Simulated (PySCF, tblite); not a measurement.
**C₃H₆BF₃Si: geometry, infrared bands and NMR shifts**

Wanted: the infrared bands and NMR shifts of C₃H₆BF₃Si (`FB(F)[C@@H]1[SiH2]C[C@H]1F`), by calculation.

Computed with tblite 0.8.0 and PySCF 2.14.0, with density-fitted response routines of our own, on a single molecule in the gas phase. Atoms are numbered from 0 throughout.

## 1. The molecule as given

14 atoms, charge 0, multiplicity 1; geometry from: force field or distance geometry start.

Bonds of the start (Å): F0–B1 1.47, B1–F2 1.43, B1–C3 1.56, C3–Si4 1.84, Si4–C5 1.85, C5–C6 1.53, C6–F7 1.38, C6–C3 1.49, C3–H8 1.13, Si4–H9 1.45, Si4–H10 1.45, C5–H11 1.10, C5–H12 1.12, C6–H13 1.09.

## 2. Relaxing the molecule with GFN2-xTB

The job: settings as JSON, then the geometry in Å.

```
{"job": {"kind": "relax", "xc": "GFN2-xTB", "basis": "xTB"}, "charge": 0, "multiplicity": 1}
F      3.020900    -1.052400     0.319300
B      1.862800    -0.648100    -0.494500
F      2.156400    -0.315000    -1.850500
C      0.539900    -0.259700     0.244300
Si    -1.031900    -1.012200    -0.341800
C     -1.365300     0.610200     0.489100
C      0.007700     1.118900     0.042400
F      0.589000     1.989800     0.944400
H      0.648700    -0.471700     1.350300
H     -1.318700    -0.962900    -1.765500
H     -1.475500    -2.177100     0.395100
H     -2.178700     1.204800     0.040100
H     -1.416400     0.526900     1.605500
H     -0.039700     1.448100    -1.000300
```

Command:

```console
OMP_NUM_THREADS=1 python probes_run.py task.json out
```

The driver reads the jobs from task.json and runs them one after another.

Output:

```text
step      E/eV     max force
  0    -725.80335    4.796
  1    -726.58397    2.135
  2    -726.84823    1.755
  3    -726.93257    0.847
  4    -727.03627    0.717
  5    -727.06670    0.584
  6    -727.09650    0.340
  7    -727.11209    0.303
  8    -727.12365    0.288
  9    -727.13133    0.222
 10    -727.13707    0.203
 11    -727.14162    0.188
 12    -727.14614    0.181
 13    -727.15095    0.203
 14    -727.15594    0.163
 15    -727.16093    0.187
 16    -727.16626    0.222
 17    -727.17234    0.210
 18    -727.17898    0.238
 19    -727.18571    0.231
 20    -727.19250    0.204
 21    -727.20025    0.265
 22    -727.21075    0.294
 23    -727.22460    0.406
 24    -727.23831    0.332
 25    -727.24756    0.199
 26    -727.25303    0.214
 27    -727.25715    0.217
 28    -727.26156    0.250
 29    -727.26649    0.208
 30    -727.27231    0.131
 31    -727.27447    0.148
 32    -727.27720    0.095
 33    -727.27887    0.122
 34    -727.28051    0.094
 35    -727.28158    0.087
 36    -727.28224    0.087
 37    -727.28274    0.056
 38    -727.28328    0.049
 39    -727.28378    0.055
 40    -727.28414    0.042
 41    -727.28434    0.040
 42    -727.28451    0.039
 43    -727.28473    0.039
 44    -727.28500    0.046
 45    -727.28529    0.057
 46    -727.28556    0.052
 47    -727.28586    0.055
 48    -727.28618    0.050
 49    -727.28647    0.044
 50    -727.28670    0.050
 51    -727.28692    0.046
 52    -727.28719    0.052
 53    -727.28750    0.043
 54    -727.28773    0.036
 55    -727.28785    0.026
 56    -727.28792    0.021
 57    -727.28801    0.021
 58    -727.28809    0.023
 59    -727.28815    0.017
 60    -727.28820    0.021
 61    -727.28825    0.019
 62    -727.28831    0.017
 63    -727.28835    0.014
 64    -727.28837    0.012
 65    -727.28839    0.012
 66    -727.28842    0.015
 67    -727.28845    0.015
 68    -727.28848    0.013
 69    -727.28850    0.013
 70    -727.28851    0.011
 71    -727.28853    0.008
```

The steps of the relaxation: (not every step is listed)

```tsv
step	energy from step 0 (eV)	largest force (eV/Å)
0	0.0000	4.7963
1	-0.7806	2.1350
2	-1.0449	1.7546
3	-1.1292	0.8473
4	-1.2329	0.7170
5	-1.2633	0.5838
6	-1.2931	0.3401
7	-1.3087	0.3029
8	-1.3203	0.2877
13	-1.3476	0.2027
18	-1.3756	0.2385
23	-1.4212	0.4063
28	-1.4582	0.2503
33	-1.4755	0.1222
38	-1.4799	0.0495
43	-1.4814	0.0393
48	-1.4828	0.0496
53	-1.4841	0.0433
58	-1.4847	0.0232
63	-1.4850	0.0137
66	-1.4851	0.0151
67	-1.4851	0.0146
68	-1.4851	0.0127
69	-1.4851	0.0125
70	-1.4852	0.0114
71	-1.4852	0.0084
```

Close pairs (by a distance rule), those that changed most:

```tsv
bond	before (Å)	after (Å)	change (Å)
F0–B1	1.472	1.324	-0.148
C3–Si4	1.839	1.942	+0.104
B1–F2	1.427	1.325	-0.102
Si4–C5	1.853	1.910	+0.057
C3–C6	1.491	1.538	+0.047
C3–H8	1.131	1.090	-0.041
C5–H12	1.121	1.089	-0.032
B1–C3	1.564	1.543	-0.021
```

The final coordinates are the input of the step that follows.

## 3. Vibrational analysis with GFN2-xTB

The job: settings as JSON, then the geometry in Å.

```
{"job": {"kind": "ir", "xc": "GFN2-xTB", "basis": "xTB"}, "charge": 0, "multiplicity": 1}
F      2.726558    -1.548799    -0.461667
B      1.882590    -0.542963    -0.629200
F      2.077806     0.130465    -1.753499
C      0.697952    -0.265204     0.319609
Si    -0.991850    -1.105345    -0.139339
C     -1.469597     0.702586     0.251328
C      0.011305     1.110078     0.266997
F      0.332534     1.888469     1.356684
H      0.936547    -0.513419     1.353785
H     -1.125039    -1.486295    -1.543668
H     -1.405908    -2.163455     0.778105
H     -2.078341     1.266785    -0.450223
H     -1.898694     0.838599     1.242909
H      0.303460     1.688026    -0.613987
```

Output:

```text
mode    cm-1     km/mol
  1      50.0      0.64
  2      61.1      3.09
  3     102.6      0.96
  4     136.1      2.01
  5     278.2      2.83
  6     377.7     15.34
  7     416.4     15.44
  8     428.0     18.45
  9     440.7      9.03
 10     495.9     25.99
 11     503.5     26.77
 12     522.2     18.92
 13     618.7    184.74
 14     688.4     79.90
 15     728.8    101.97
 16     748.3     74.17
 17     766.1    222.60
 18     860.2     20.35
 19     929.5     74.67
 20    1000.6    107.10
 21    1033.6     70.94
 22    1080.7     25.99
 23    1086.7     20.33
 24    1177.7     55.96
 25    1186.5     36.08
 26    1244.4    111.04
 27    1254.7    311.41
 28    1294.8    250.96
 29    1331.5    274.19
 30    1447.3      6.39
 31    2291.3    421.06
 32    2295.1    164.78
 33    2953.4     27.30
 34    2985.9     12.52
 35    3009.0     17.14
 36    3022.7     14.22
```

Which atoms move in the most intense modes:

```tsv
cm⁻¹	km/mol	atoms
619	184.7	H9 50 %, H10 37 %
766	222.6	H10 24 %, Si4 20 %, H9 18 %, C5 15 %
1244	111.0	H13 46 %, B1 26 %, C6 13 %
1255	311.4	B1 60 %, F2 16 %, H13 11 %
1295	251.0	H13 51 %, B1 21 %
1332	274.2	H13 31 %, B1 21 %, C3 20 %, C6 11 %
2291	421.1	H9 75 %, H10 21 %
2295	164.8	H10 76 %, H9 22 %
```

## 4. Shielding tensors: PBE0/pcSseg-1

Settings changed since step 3:

```diff
@@ -1,2 +1,2 @@
-{"job": {"kind": "ir", "xc": "GFN2-xTB", "basis": "xTB"}, "charge": 0, "multiplicity": 1}
+{"job": {"kind": "nmr", "xc": "PBE0", "basis": "pcSseg-1"}, "charge": 0, "multiplicity": 1}
 F      2.726558    -1.548799    -0.461667
```

Level: GIAO PBE0/pcSseg-1 NMR shielding, non-relativistic, gas phase.

Output:

```text
coarse grid: 12952 points
cycle   1  E = -731.1172148645  dE =  9.423e-01  |g| = 7.913e-01  |ddm| = 3.349e+00
cycle   2  E = -731.0460101168  dE =  7.120e-02  |g| = 1.075e+00  |ddm| = 1.130e+00
cycle   3  E = -731.2249535442  dE = -1.789e-01  |g| = 6.761e-02  |ddm| = 6.526e-01
cycle   4  E = -731.2255923530  dE = -6.388e-04  |g| = 3.812e-02  |ddm| = 7.527e-02
cycle   5  E = -731.2259222770  dE = -3.299e-04  |g| = 5.096e-03  |ddm| = 3.458e-02
cycle   6  E = -731.2259271569  dE = -4.880e-06  |g| = 1.914e-03  |ddm| = 6.314e-03
final grid: 123808 points
cycle   7  E = -731.2866366366  dE = -5.709e-05  |g| = 9.160e-03  |ddm| = 2.464e-02
cycle   8  E = -731.2866199259  dE =  1.671e-05  |g| = 1.305e-02  |ddm| = 1.582e-02
cycle   9  E = -731.2866539012  dE = -3.398e-05  |g| = 8.923e-04  |ddm| = 9.308e-03
cycle  10  E = -731.2866540005  dE = -9.927e-08  |g| = 3.246e-04  |ddm| = 8.116e-04
cycle  11  E = -731.2866540164  dE = -1.588e-08  |g| = 5.184e-05  |ddm| = 2.407e-04
cycle  12  E = -731.2866540168  dE = -4.275e-10  |g| = 1.968e-05  |ddm| = 5.296e-05
converged SCF energy = -731.2866540168

GIAO shielding tensors (ppm)
atom      isotropic    diamagn.    paramagn.     s11        s22        s33       span
  0 F      251.439     466.383    -214.943     94.648    296.851    362.819    268.171
  1 B       72.342     192.257    -119.915     42.564     80.931     93.531     50.967
  2 F      252.815     469.724    -216.910     84.329    297.821    376.293    291.964
  3 C      162.395     261.960     -99.565    139.003    153.983    194.198     55.195
  4 Si     406.478     880.000    -473.522    351.796    416.777    450.860     99.064
  5 C      164.031     255.098     -91.067    140.113    153.863    198.118     58.005
  6 C       98.068     245.434    -147.366     63.447     81.105    149.651     86.203
  7 F      321.953     472.879    -150.926    251.228    350.536    364.095    112.866
  8 H       29.528      32.388      -2.860     26.719     28.726     33.138      6.419
  9 H       27.384      29.091      -1.708     24.507     25.722     31.923      7.416
 10 H       26.986      28.886      -1.900     23.841     24.542     32.574      8.733
 11 H       29.625      30.190      -0.565     25.968     26.585     36.323     10.355
 12 H       29.539      30.356      -0.818     26.700     27.568     34.348      7.647
 13 H       26.203      31.471      -5.268     24.135     26.294     28.180      4.045
```

It took 59 s on 1 thread of Intel Xeon at 2.50GHz, shared host; peak memory 0.78 GiB.

Shifts follow as δ = σ(reference) − σ, with reference shieldings (ppm) from runs at the same level and on the same kind of geometry: 1H TMS 31.72, 13C TMS 186.9, 29Si TMS 349.2, 19F CFCl3 170.9, 11B BF3·OEt2 100.1. The references are single molecules in the gas phase, so shifts against H2O, NH3, PH3, H3PO4 or CFCl3 are not on the usual liquid scales and can be off by tens of ppm. Atoms listed in one row are averaged.

```tsv
atoms	environment	σ (ppm)	δ (ppm)	δ scaled to CDCl3
C6	sp3 CH bonded to F	98.1	88.9	84.8
C3	sp3 CH bonded to B and Si	162.4	24.5	22.0
C5	sp3 CH2 bonded to Si	164.0	22.9	20.4
H13	hydrogen on an sp3 CH bonded to F	26.20	5.51	5.30
H10	hydrogen on a silicon bonded to 2 C, in a 4-membered ring	26.99	4.73	–
H9	hydrogen on a silicon bonded to 2 C, in a 4-membered ring	27.38	4.33	–
H8	hydrogen on an sp3 CH bonded to B and Si	29.53	2.19	2.17
H12	hydrogen on an sp3 CH2 bonded to Si	29.54	2.18	2.16
H11	hydrogen on an sp3 CH2 bonded to Si	29.63	2.09	2.08
F0, F2	fluorine bonded to B	252.1	-81.2	–
F7	fluorine on an sp3 carbon	322.0	-151.0	–
B1	boron bonded to C, 2 F	72.3	27.7	–
Si4	silicon bonded to 2 C, 2 H, in a 4-membered ring	406.5	-57.3	–
```

The scaled column applies a straight-line fit of computed shieldings to shifts measured in CDCl3, and one for carbons that bear F (root-mean-square error 0.16 ppm for H, 1.9 ppm for C).

Charges from the same density, by scheme (e):

```tsv
atoms	Mulliken	IAO	Hirshfeld	ESP fit
F0, F2	-0.30	-0.32	-0.15	-0.31
B1	0.82	0.71	0.29	0.74
C3	-0.75	-0.59	-0.20	-0.65
Si4	0.63	0.76	0.37	0.54
C5	-0.49	-0.56	-0.17	-0.56
C6	0.22	0.20	0.07	0.53
F7	-0.33	-0.32	-0.12	-0.30
```

Mayer bond orders: F0–B1 1.11, B1–F2 1.09, B1–C3 0.98, C3–Si4 0.85, Si4–C5 0.94, C5–C6 1.00, C6–F7 0.89, C6–C3 0.96.

Ring of atoms C3, Si4, C5, C6: NICS(0) -1.0, NICS(1) -1.7, NICS(1)zz 4.2 ppm (means of both faces; NICS(1) differs between them: -2.7 and -0.6).

## 5. Summary of results

```
                                                                 quantity                                   value
                                strongest single infrared mode (GFN2-xTB)                   2291 cm⁻¹, 421 km/mol
                                             zero-point energy (GFN2-xTB)                           55.5 kcal/mol
                                   13C shifts against TMS (PBE0/pcSseg-1)                    88.9, 24.5, 22.9 ppm
                                    1H shifts against TMS (PBE0/pcSseg-1)  5.51, 4.73, 4.33, 2.19, 2.18, 2.09 ppm
19F shifts against CFCl3 (PBE0/pcSseg-1, means over atoms taken as alike)                       -81.2, -151.0 ppm
                              11B shifts against BF3·OEt2 (PBE0/pcSseg-1)                                27.7 ppm
                                  29Si shifts against TMS (PBE0/pcSseg-1)                               -57.3 ppm
```

What this shows: Relaxing lowered the energy by 1.485 eV in 71 steps; the close pair that moved most is F0–B1, from 1.472 to 1.324 Å. All 36 modes are real, so the xTB geometry is a minimum. Unscaled tight-binding wavenumbers are off by several per cent, some by more. Its intensities can rank the bands wrongly. C6 (sp3 CH bonded to F) lies farthest downfield among carbon, at 88.9 ppm; pulled downfield by the heteroatom. H13 (hydrogen on an sp3 CH bonded to F) lies farthest downfield among hydrogen, at 5.51 ppm; its carbon carries F, which withdraws density. At PBE0/pcSseg-1: Shielding is most anisotropic at F0, F2 (span 280 ppm, paramagnetic term -216 ppm).
